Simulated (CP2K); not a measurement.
**C2HBF2 (SMILES C#CB(F)F) at GFN1-xTB**

What is the energy change on altering one bond length of C2HBF2 at GFN1-xTB? 

The calculation is run with CP2K 2026.2.

4 further runs of the same task are left out: 1 that didn't finish, 3 set aside as unsound or not needed.

## Step 1: The molecule

C2HBF2: 6 atoms, total charge 0, spin state singlet. SMILES: `C#CB(F)F`. The coordinates come from a PBE0-D4/def2-TZVP relaxation.

Bond lengths: C1–C2 1.203 Å, C2–B3 1.521 Å, B3–F4 1.316 Å, B3–F5 1.316 Å, C1–H6 1.066 Å. Angles: C1–C2–B3 180.0°, C2–B3–F4 121.1°, C2–B3–F5 121.1°, F4–B3–F5 117.8°, C2–C1–H6 180.0°.

## Step 2: The energy at GFN1-xTB

Input file gas.inp:

```
&FORCE_EVAL
    METHOD QUICKSTEP
    &DFT
        &QS
            METHOD XTB
            EPS_DEFAULT 1.0E-10
            &XTB
                GFN_TYPE TBLITE
                &TBLITE
                    METHOD GFN1
                &END
                CHECK_ATOMIC_CHARGES F
            &END
        &END
        &POISSON
            PERIODIC NONE
            POISSON_SOLVER ANALYTIC
        &END
        &SCF
            SCF_GUESS ATOMIC
            EPS_SCF 1.0E-07
            MAX_SCF 150
            ADDED_MOS 8
            &DIAGONALIZATION
                ALGORITHM STANDARD
            &END
            &MIXING
                METHOD DIRECT_P_MIXING
                ALPHA 0.4
            &END
        &END
        &PRINT
            &MOMENTS
                PERIODIC F
                REFERENCE COM
                MAX_MOMENT 1
            &END
            &MO ON
                ENERGIES T
                OCCUPATION_NUMBERS T
                NDIGITS 6
                &EACH
                    QS_SCF 0
                &END
                ADD_LAST NUMERIC
            &END
            &HIRSHFELD OFF
            &END
        &END
    &END
    &SUBSYS
        &CELL
            ABC 19.3 17.9 19.9
            PERIODIC NONE
        &END
        &COORD
            C     -0.883700     0.450800     1.253400
            C     -0.218600     0.106200     0.311700
            B      0.622000    -0.329200    -0.878400
            F      0.153600    -1.179500    -1.766600
            F      1.841700     0.131700    -1.054100
            H     -1.473000     0.756000     2.087900
        &END
        &TOPOLOGY
            &CENTER_COORDINATES
            &END
        &END
    &END
&END

&GLOBAL
    PROJECT gas
    RUN_TYPE ENERGY
    PRINT_LEVEL MEDIUM
&END
```

Started as:

```console
OMP_NUM_THREADS=1 cp2k.psmp -i gas.inp > gas.out 2>&1
```

The log of the run:

```text
CP2K| version string:                                       CP2K version 2026.2
[...]
 GLOBAL| Method name                                                        CP2K
[...]
 GLOBAL| Run type                                                         ENERGY
[...]
                             - Atoms:                                          6
[...]
                             - Spherical basis functions:                     22
[...]
 Number of electrons:                                                         26
[...]
  *** SCF run converged in    13 steps ***
[...]
  Fermi energy:                                                -0.32373029801898
[...]
 TB_DIPOLE| Moment [Debye]         -1.16134220       0.60225978       1.64510993
 TB_DIPOLE| Derivative [a.u.]       0.00000000       0.00000000       0.00000000
[...]
 ENERGY| Total FORCE_EVAL ( QS ) energy [hartree]            -16.475170766920616
[...]
```

Run time: 0.22 s. Hardware: 1 thread of Arm Neoverse V2, shared host.

## Step 3: The distorted shape, same level

Input file molecule.inp:

```
&GLOBAL
   PROJECT molecule
   RUN_TYPE ENERGY
   PRINT_LEVEL MEDIUM
&END GLOBAL

&FORCE_EVAL
   METHOD Quickstep
   &DFT
      CHARGE 0
      MULTIPLICITY 1
      &QS
         METHOD XTB
         EPS_DEFAULT 1.0E-10
         &XTB
            GFN_TYPE TBLITE
            &TBLITE
               METHOD GFN1
            &END TBLITE
            CHECK_ATOMIC_CHARGES F
         &END XTB
      &END QS
      &POISSON
         PERIODIC NONE
         POISSON_SOLVER ANALYTIC
      &END POISSON
      # SCF settings
      &SCF
         SCF_GUESS ATOMIC
         EPS_SCF 1.0E-07
         MAX_SCF 150
         ADDED_MOS 8
         &DIAGONALIZATION
            ALGORITHM STANDARD
         &END DIAGONALIZATION
         &MIXING
            METHOD DIRECT_P_MIXING
            ALPHA 0.4
         &END MIXING
      &END SCF
      &PRINT
         &MOMENTS
            PERIODIC F
            REFERENCE COM
            MAX_MOMENT 1
         &END MOMENTS
         &MO ON
            ENERGIES T
            OCCUPATION_NUMBERS T
            NDIGITS 6
            &EACH
               QS_SCF 0
            &END EACH
            ADD_LAST NUMERIC
         &END MO
         &HIRSHFELD OFF
         &END HIRSHFELD
      &END PRINT
   &END DFT
   # structure
   &SUBSYS
      # vacuum box
      &CELL
         ABC [angstrom] 19.7 18.2 20.4
         PERIODIC NONE
      &END CELL
      &COORD
         C     -1.303975     0.668487     1.848414
         C     -0.638875     0.323887     0.906714
         B      0.622000    -0.329200    -0.878400
         F      0.153600    -1.179500    -1.766600
         F      1.841700     0.131700    -1.054100
         H     -1.893275     0.973687     2.682914
      &END COORD
      &TOPOLOGY
         &CENTER_COORDINATES
         &END CENTER_COORDINATES
      &END TOPOLOGY
   &END SUBSYS
&END FORCE_EVAL
```

Started as:

```console
OMP_NUM_THREADS=1 cp2k.psmp -i molecule.inp > molecule.out 2>&1
```

The log of the run:

```text
CP2K| version string:                                       CP2K version 2026.2
[...]
 GLOBAL| Method name                                                        CP2K
[...]
 GLOBAL| Run type                                                         ENERGY
[...]
                             - Atoms:                                          6
[...]
                             - Spherical basis functions:                     22
[...]
 Number of electrons:                                                         26
[...]
  *** SCF run converged in    19 steps ***
[...]
  Fermi energy:                                                -0.34092328846642
[...]
 TB_DIPOLE| Moment [Debye]         -0.16586661       0.08654086       0.23563563
 TB_DIPOLE| Derivative [a.u.]       0.00000000       0.00000000       0.00000000
[...]
 ENERGY| Total FORCE_EVAL ( QS ) energy [hartree]            -16.360989276355717
[...]
```

Wall time 0.22 s (1 thread of Arm Neoverse V2, shared host).

## Step 4: Results

Level: GFN1-xTB.

| quantity | value |
| --- | --- |
| first shape: total energy | -16.47517 Eh |
| first shape: dipole moment (from atomic charges alone) | 2.10 D |
| first shape: HOMO energy | -13.21 eV |
| first shape: LUMO energy | -7.91 eV |
| first shape: HOMO–LUMO gap | 5.30 eV |
| first shape: dispersion energy | -3.29 kJ/mol |
| distorted shape: total energy | -16.36099 Eh |
| distorted shape: dipole moment (from atomic charges alone) | 0.30 D |
| distorted shape: HOMO energy | -12.41 eV |
| distorted shape: LUMO energy | -8.38 eV |
| distorted shape: HOMO–LUMO gap | 4.03 eV |
| distorted shape: dispersion energy | -3.56 kJ/mol |
| energy change with the C2–B3 bond stretched from 1.521 to 2.281 Å | 3.107 eV |

With the C2–B3 bond stretched from 1.521 to 2.281 Å the energy rises by 3.11 eV (300 kJ/mol). The first shape isn't relaxed at this level, so the change isn't measured from a minimum. The dipole (first shape) comes from point charges on the atoms alone, without atomic dipoles, so it is partial. The dipole (distorted shape) comes from point charges on the atoms alone, without atomic dipoles, so it is partial.
